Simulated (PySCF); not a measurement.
# C₆H₉NO: a tour of settings

Aim: see how C₆H₉NO (`NC(=O)C=C1CCC1`) answers to the choice of functional, basis, grid and SCF options.

Computed with PySCF 2.14.0, with density-fitted response routines of our own, on a single molecule, in the gas phase or a continuum. Atoms are numbered from 0 throughout.

1 further run of the same task is left out (for a known fault of the program).

## 1. The molecule as given

17 atoms, charge 0, multiplicity 1; geometry from: GFN2-xTB.

Bonds of the start (Å): N0–C1 1.36, C1–O2 1.22, C1–C3 1.47, C3–C4 1.33, C4–C5 1.50, C5–C6 1.54, C6–C7 1.54, C7–C4 1.50, N0–H8 1.01, N0–H9 1.00, C3–H10 1.08, C5–H11 1.09, C5–H12 1.09, C6–H13 1.09, C6–H14 1.09, C7–H15 1.09, C7–H16 1.09.

## 2. Shielding tensors: CAM-B3LYP/cc-pVDZ in methanol

Job settings and geometry (Å):

```
{"job": {"kind": "nmr", "xc": "CAM-B3LYP", "basis": "cc-pVDZ", "solvent": "methanol", "pop": false, "scf": {"guess": "vsap", "level_shift": 0.3}}, "charge": 0, "multiplicity": 1}
N      3.136345     0.055694    -0.882101
C      1.915568     0.602873    -0.628950
O      1.706016     1.788268    -0.797972
C      0.909430    -0.359323    -0.146191
C     -0.329564     0.021271     0.147035
C     -1.549697    -0.695012     0.646273
C     -2.313849     0.642271     0.598009
C     -1.035200     1.339625     0.098733
H      3.873146     0.656354    -1.210261
H      3.333162    -0.917455    -0.738184
H      1.212108    -1.391860    -0.036914
H     -1.437140    -1.127253     1.640196
H     -1.923047    -1.468934    -0.023632
H     -3.139527     0.658531    -0.109423
H     -2.669020     0.991188     1.564777
H     -1.084042     1.776807    -0.896553
H     -0.611685     2.088447     0.765249
```

Method: GIAO CAM-B3LYP/cc-pVDZ NMR shielding, non-relativistic, IEF-PCM methanol.

Command:

```
> OMP_NUM_THREADS=1 python probes_run.py task.json out
```

One launch serves the whole session: the jobs run in the order shown.

Log:

```text
final grid: 137800 points
cycle   1  E = -363.5608868688  dE = -1.236e+00  |g| = 1.117e+00  |ddm| = 6.750e+00
cycle   2  E = -363.7742233058  dE = -2.133e-01  |g| = 5.557e-01  |ddm| = 3.059e+00
cycle   3  E = -363.8420261783  dE = -6.780e-02  |g| = 1.078e-01  |ddm| = 8.522e-01
cycle   4  E = -363.8455861332  dE = -3.560e-03  |g| = 2.501e-02  |ddm| = 1.884e-01
cycle   5  E = -363.8458979487  dE = -3.118e-04  |g| = 9.317e-03  |ddm| = 7.829e-02
cycle   6  E = -363.8459471026  dE = -4.915e-05  |g| = 3.729e-03  |ddm| = 3.270e-02
cycle   7  E = -363.8459559285  dE = -8.826e-06  |g| = 1.590e-03  |ddm| = 1.445e-02
cycle   8  E = -363.8459576099  dE = -1.681e-06  |g| = 6.701e-04  |ddm| = 6.004e-03
cycle   9  E = -363.8459579777  dE = -3.678e-07  |g| = 2.804e-04  |ddm| = 2.554e-03
cycle  10  E = -363.8459580465  dE = -6.873e-08  |g| = 1.176e-04  |ddm| = 9.821e-04
cycle  11  E = -363.8459580605  dE = -1.401e-08  |g| = 5.114e-05  |ddm| = 3.908e-04
cycle  12  E = -363.8459580632  dE = -2.697e-09  |g| = 2.278e-05  |ddm| = 1.640e-04
cycle  13  E = -363.8459580637  dE = -5.077e-10  |g| = 9.427e-06  |ddm| = 6.838e-05
level shift removed, Fock matrix diagonalised once more
converged SCF energy = -363.8459580637

GIAO shielding tensors (ppm)
atom      isotropic    diamagn.    paramagn.     s11        s22        s33       span
  0 N      165.084     312.179    -147.095     75.100    170.109    250.043    174.943
  1 C       34.095     254.089    -219.994    -38.607     26.453    114.440    153.047
  2 O       11.516     409.999    -398.483   -239.817    -87.113    361.478    601.295
  3 C       84.045     263.357    -179.313    -11.686    110.298    153.522    165.207
  4 C       26.910     248.959    -222.049    -74.675      0.234    155.171    229.847
  5 C      168.622     252.171     -83.549    152.970    167.347    185.547     32.577
  6 C      180.387     252.188     -71.801    171.191    173.798    196.173     24.981
  7 C      165.909     251.461     -85.552    155.802    161.450    180.476     24.674
  8 H       27.310      27.026       0.284     23.245     23.693     34.992     11.748
  9 H       26.703      31.928      -5.225     21.977     25.606     32.525     10.548
 10 H       26.264      37.321     -11.057     23.625     24.260     30.907      7.283
 11 H       28.893      31.001      -2.108     25.307     27.796     33.575      8.267
 12 H       28.907      31.227      -2.320     25.303     27.795     33.623      8.321
 13 H       29.688      29.700      -0.011     26.798     27.502     34.766      7.968
 14 H       29.694      29.448       0.247     26.788     27.480     34.815      8.027
 15 H       28.650      32.168      -3.519     24.474     28.816     32.659      8.185
 16 H       28.660      31.911      -3.251     24.528     28.810     32.641      8.113
```

Run time: 25 s. Hardware: 1 thread of Arm Neoverse V2, shared host; peak memory 0.99 GiB.

No reference compound was run at this level, so shieldings alone are listed. Atoms listed in one row are averaged.

```csv
atoms,environment,σ (ppm)
C4,β carbon of a C=C–C=O unit,26.9
C1,amide carbonyl carbon,34.1
C3,α carbon of a C=C–C=O unit,84.0
C7,allylic sp3 CH2,165.9
C5,allylic sp3 CH2,168.6
C6,sp3 CH2 in a ring,180.4
H10,hydrogen on an α carbon of a C=C–C=O unit,26.26
H9,hydrogen on an amide-type nitrogen,26.70
H8,hydrogen on an amide-type nitrogen,27.31
"H15, H16",hydrogen on an allylic sp3 CH2,28.65
"H11, H12",hydrogen on an allylic sp3 CH2,28.90
"H13, H14",hydrogen on an sp3 CH2 in a ring,29.69
N0,amide-type nitrogen,165.1
O2,amide-type carbonyl oxygen,11.5
```

Ring of atoms C4, C5, C6, C7: NICS(0) 7.1, NICS(1) 0.2, NICS(1)zz 3.8 ppm (means of both faces).

## 3. Excited states and response: wB97X-D/pcSseg-0

The job, as its differences from that of step 2:

```diff
@@ -1,2 +1,2 @@
-{"job": {"kind": "nmr", "xc": "CAM-B3LYP", "basis": "cc-pVDZ", "solvent": "methanol", "pop": false, "scf": {"guess": "vsap", "level_shift": 0.3}}, "charge": 0, "multiplicity": 1}
+{"job": {"kind": "uv", "xc": "wB97X-D", "basis": "pcSseg-0", "nstates": 6, "ntriplets": 5, "tda": false, "scf": {"conv": 1e-06}}, "charge": 0, "multiplicity": 1}
 N      3.136345     0.055694    -0.882101
```

Method: TDDFT wB97X-D/pcSseg-0, vertical, gas phase, core orbitals frozen in the response.

Log:

```text
final grid: 137800 points
cycle   1  E = -362.9024390483  dE =  1.666e+00  |g| = 8.425e-01  |ddm| = 4.297e+00
cycle   2  E = -362.7131896423  dE =  1.892e-01  |g| = 1.376e+00  |ddm| = 3.193e+00
cycle   3  E = -363.0598034042  dE = -3.466e-01  |g| = 8.760e-02  |ddm| = 2.043e+00
cycle   4  E = -363.0611491595  dE = -1.346e-03  |g| = 5.199e-02  |ddm| = 1.199e-01
cycle   5  E = -363.0617172675  dE = -5.681e-04  |g| = 8.456e-03  |ddm| = 5.709e-02
cycle   6  E = -363.0617387489  dE = -2.148e-05  |g| = 3.157e-03  |ddm| = 2.055e-02
cycle   7  E = -363.0617429748  dE = -4.226e-06  |g| = 1.011e-03  |ddm| = 9.963e-03
cycle   8  E = -363.0617433133  dE = -3.385e-07  |g| = 3.638e-04  |ddm| = 2.835e-03
converged SCF energy = -363.0617433133

Static polarisability (au): isotropic 64.053, principal 39.448 61.391 91.319

Singlet excitations
state   eV       nm        f      main configurations
  1   4.8331    256.5   0.00036   H->L 0.93
  2   6.4146    193.3   0.40026   H-1->L 0.97
  3   6.6437    186.6   0.14021   H-2->L 0.96
  4   7.2995    169.9   0.00042   H-3->L 0.82, H-6->L 0.08
  5   7.7489    160.0   0.00019   H-4->L 0.81, H->L+2 0.11
  6   8.1843    151.5   0.00017   H->L+2 0.54, H-4->L 0.12, H->L+6 0.11

Triplet excitations (Tamm-Dancoff, eV): 4.0251 4.4562 5.0138 6.9009 7.4816
```

It took 13 s on 1 thread of Arm Neoverse V2, shared host; peak memory 0.7 GiB.

The orbitals next to the gap, with their largest atomic shares:

```csv
orbital,eV,atoms
HOMO−3,-11.13,"C7 24 %, C5 23 %, C4 15 %"
HOMO−2,-9.36,"N0 64 %, O2 34 %"
HOMO−1,-9.13,"C3 43 %, C4 26 %, O2 11 %"
HOMO,-8.92,"O2 76 %, C3 8 %, N0 7 %"
LUMO,1.15,"C4 38 %, C3 19 %, C1 13 %"
LUMO+1,4.25,"H9 41 %, N0 20 %, H10 15 %"
LUMO+2,4.47,"C1 31 %, O2 12 %, C3 10 %"
```

With each of the 6 states as a Gaussian band of 0.4 eV half-width at 1/e, the curve within the window shown has maxima at 192 nm (ε 21,000) L/(mol cm). Beyond the last state computed it falls off for lack of states. The curve at chosen wavelengths:

| nm | ε (L/mol/cm) |
| --- | --- |
| 146 | 4 |
| 152 | 10 |
| 158 | 14 |
| 164 | 55 |
| 169 | 403 |
| 175 | 2770 |
| 181 | 9507 |
| 187 | 17942 |
| 193 | 20352 |
| 199 | 14891 |
| 204 | 8583 |
| 210 | 3281 |
| 216 | 948 |
| 222 | 217 |
| 228 | 42 |
| 234 | 10 |
| 239 | 8 |
| 245 | 11 |
| 251 | 14 |
| 257 | 15 |
| 263 | 13 |
| 269 | 11 |
| 274 | 8 |
| 280 | 5 |
| 286 | 3 |
| 292 | 2 |

Leading natural transition orbitals of singlet state 2: the hole lies on C3 34 %; C4 22 %; O2 15 %; the particle on C4 29 %; C1 18 %; C3 14 %.

Leading natural transition orbitals of singlet state 1: the hole lies on O2 76 %; C3 7 %; the particle on C1, C4 about 25 % each; O2 17 %; C3 11 %.

Ground-state properties from the same run:

```
           property  computed
  dipole moment (D)      3.37
polarisability (Å³)      9.49
 HOMO–LUMO gap (eV)     10.07
      −ε(HOMO) (eV)      8.92
```

The fields below are evaluated on a grid from the run's orbitals.

Frontier orbitals at wB97X-D/pcSseg-0, with the share of their density that lies nearest to each atom:

```
orbital  energy (eV)                    lies on
   HOMO        -8.92            O2 74 %; C3 7 %
   LUMO         1.15  C4 33 %; C3 17 %; C1 13 %
```

ELF in a plane through or near 11 of the atoms.

Values, 10 rows by 14 columns:
```
0.00 0.00 0.00 0.00 0.00 0.00 0.00 0.00 0.00 0.00 0.00 0.00 0.00 0.00
0.00 0.00 0.00 0.00 0.00 0.00 0.00 0.00 0.01 0.00 0.00 0.00 0.00 0.00
0.00 0.00 0.00 0.00 0.00 0.92 0.83 0.00 0.22 0.22 0.03 0.00 0.00 0.00
0.00 0.00 0.04 1.00 0.18 0.99 0.95 0.13 0.55 0.59 0.08 0.00 0.00 0.00
0.00 0.00 0.09 0.87 0.49 0.61 0.56 0.32 0.72 0.88 0.30 0.04 0.00 0.00
0.00 0.00 0.79 0.85 0.87 0.37 0.40 0.61 0.34 0.57 0.64 0.18 0.00 0.00
0.00 0.00 0.76 0.81 0.25 0.79 0.26 0.51 0.52 0.66 0.39 0.11 0.00 0.00
0.00 0.00 0.00 0.00 0.81 0.69 0.67 0.26 0.54 0.12 0.04 0.00 0.00 0.00
0.00 0.00 0.00 0.00 0.14 0.36 0.03 0.04 0.09 0.00 0.00 0.00 0.00 0.00
0.00 0.00 0.00 0.00 0.00 0.00 0.00 0.00 0.00 0.00 0.00 0.00 0.00 0.00
```
The map spans 13.3 Å across and 8.6 Å up, centred on the molecule. Atoms in the plane (x, y in Å): N0 (-3.3, 0.1), C1 (-2.0, -0.4), O2 (-1.8, -1.6), C3 (-0.9, 0.6), C4 (0.3, 0.3), C5 (1.6, 1.1), C6 (2.4, -0.3), C7 (1.1, -1.0), H8 (-4.0, -0.6), H9 (-3.5, 1.1), H10 (-1.2, 1.6).

log10 of the density (e/Å³) in the same plane.

Ten even steps from '0' (-4.0) to '9' (2.0):
```
0000000000000000000000000000
0000000000000000000000000000
0000000000111001221100000000
0000000011222212333210000000
0000011122444333444321000000
0000134434565445565432000000
0001245544676555676542100000
0001356655677666796543200000
0002456765678777776654310000
0013467876677787667664310000
0013567777766666668765320000
0013566667765567767664320000
0012455567765568866654310000
0001244467975456665443210000
0000122457775456554332100000
0000001345554344443210000000
0000000234433223322100000000
0000000012211012110000000000
0000000000000000000000000000
0000000000000000000000000000
```
The map spans 13.3 Å across and 8.6 Å up, centred on the molecule. Atoms in the plane (x, y in Å): N0 (-3.3, 0.1), C1 (-2.0, -0.4), O2 (-1.8, -1.6), C3 (-0.9, 0.6), C4 (0.3, 0.3), C5 (1.6, 1.1), C6 (2.4, -0.3), C7 (1.1, -1.0), H8 (-4.0, -0.6), H9 (-3.5, 1.1), H10 (-1.2, 1.6).

On the surface of density 0.002 e/bohr³ the electrostatic potential runs from -2.47 V near O2 to 2.13 V near H9.

## 4. Excited states and response: HSE06/STO-3G

The job, as its differences from that of step 3:

```diff
@@ -1,2 +1,2 @@
-{"job": {"kind": "uv", "xc": "wB97X-D", "basis": "pcSseg-0", "nstates": 6, "ntriplets": 5, "tda": false, "scf": {"conv": 1e-06}}, "charge": 0, "multiplicity": 1}
+{"job": {"kind": "uv", "xc": "HSE06", "basis": "STO-3G", "nstates": 25, "ntriplets": 0, "tda": false}, "charge": 0, "multiplicity": 1}
 N      3.136345     0.055694    -0.882101
```

Level: TDDFT HSE06/STO-3G, vertical, gas phase, core orbitals frozen in the response.

Log:

```text
coarse grid: 14248 points
cycle   1  E = -358.9014427726  dE =  1.623e+00  |g| = 6.813e-01  |ddm| = 5.508e+00
cycle   2  E = -358.2671043138  dE =  6.343e-01  |g| = 1.690e+00  |ddm| = 2.973e+00
cycle   3  E = -359.0671599841  dE = -8.001e-01  |g| = 1.618e-01  |ddm| = 2.165e+00
cycle   4  E = -359.0724064629  dE = -5.246e-03  |g| = 9.330e-02  |ddm| = 2.950e-01
cycle   5  E = -359.0748815255  dE = -2.475e-03  |g| = 2.447e-02  |ddm| = 1.249e-01
cycle   6  E = -359.0750685028  dE = -1.870e-04  |g| = 6.355e-03  |ddm| = 3.570e-02
cycle   7  E = -359.0750793760  dE = -1.087e-05  |g| = 1.845e-03  |ddm| = 8.659e-03
cycle   8  E = -359.0750804687  dE = -1.093e-06  |g| = 2.471e-04  |ddm| = 2.658e-03
final grid: 137800 points
cycle   9  E = -359.0319212652  dE = -1.080e-05  |g| = 3.767e-03  |ddm| = 1.515e-02
cycle  10  E = -359.0319112248  dE =  1.004e-05  |g| = 6.799e-03  |ddm| = 1.398e-02
cycle  11  E = -359.0319252830  dE = -1.406e-05  |g| = 1.198e-03  |ddm| = 1.015e-02
cycle  12  E = -359.0319256956  dE = -4.126e-07  |g| = 2.140e-04  |ddm| = 1.541e-03
cycle  13  E = -359.0319257090  dE = -1.332e-08  |g| = 6.688e-05  |ddm| = 3.449e-04
cycle  14  E = -359.0319257102  dE = -1.276e-09  |g| = 1.879e-05  |ddm| = 9.852e-05
cycle  15  E = -359.0319257103  dE = -1.088e-10  |g| = 4.106e-06  |ddm| = 2.752e-05
converged SCF energy = -359.0319257103

Static polarisability (au): isotropic 39.510, principal 18.943 39.128 60.459

Singlet excitations
state   eV       nm        f      main configurations
  1   4.0043    309.6   0.00053   H->L 0.97
  2   6.2502    198.4   0.02277   H-1->L 0.91
  3   7.5035    165.2   0.00004   H->L+1 0.95
  4   7.7164    160.7   0.54748   H-2->L 0.90
  5   8.3239    148.9   0.00062   H-3->L 0.91
  6   8.6928    142.6   0.00001   H-4->L 0.83, H-5->L 0.10
  7   8.8873    139.5   0.00500   H-5->L 0.86, H-4->L 0.09
  8   9.7884    126.7   0.00136   H-7->L 0.96
  9   9.9385    124.8   0.14358   H-1->L+1 0.71, H-6->L 0.12
 10  10.2648    120.8   0.02179   H-6->L 0.85, H-1->L+1 0.09
 11  10.4607    118.5   0.01297   H-2->L+1 0.61, H-8->L 0.32
 12  11.2851    109.9   0.08924   H-9->L 0.87
 13  11.3470    109.3   0.14205   H->L+2 0.58, H-8->L 0.17, H-9->L 0.11
 14  11.6833    106.1   0.02786   H->L+2 0.35, H-8->L 0.31, H-2->L+1 0.23
 15  12.0760    102.7   0.00000   H-1->L+2 0.44, H-3->L+1 0.24, H-5->L+1 0.11
 16  12.1459    102.1   0.00010   H-1->L+2 0.44, H-3->L+1 0.22, H-10->L 0.15
 17  12.1501    102.0   0.00488   H->L+3 0.94
 18  12.2641    101.1   0.00856   H-10->L 0.73, H-3->L+1 0.11, H-5->L+1 0.09
 19  12.4085     99.9   0.10664   H->L+4 0.89
 20  12.5705     98.6   0.00310   H-11->L 0.40, H-4->L+1 0.31, H-3->L+1 0.13
 21  12.5850     98.5   0.00001   H-2->L+2 0.70, H-11->L 0.16
 22  12.6970     97.6   0.00174   H-5->L+1 0.44, H-3->L+1 0.28, H-11->L 0.13
 23  12.8191     96.7   0.00010   H-4->L+1 0.48, H-11->L 0.27, H-5->L+1 0.18
 24  12.9384     95.8   0.00627   H-1->L+3 0.50, H-1->L+4 0.43
 25  13.0973     94.7   0.00734   H-1->L+4 0.51, H-1->L+3 0.39
```

Wall time 11 s (1 thread of Arm Neoverse V2, shared host); peak memory 0.7 GiB.

In short: HOMO -3.06 eV, LUMO 2.12 eV; lowest singlet 4.00 eV.

(Continued in part 2 of 2.)
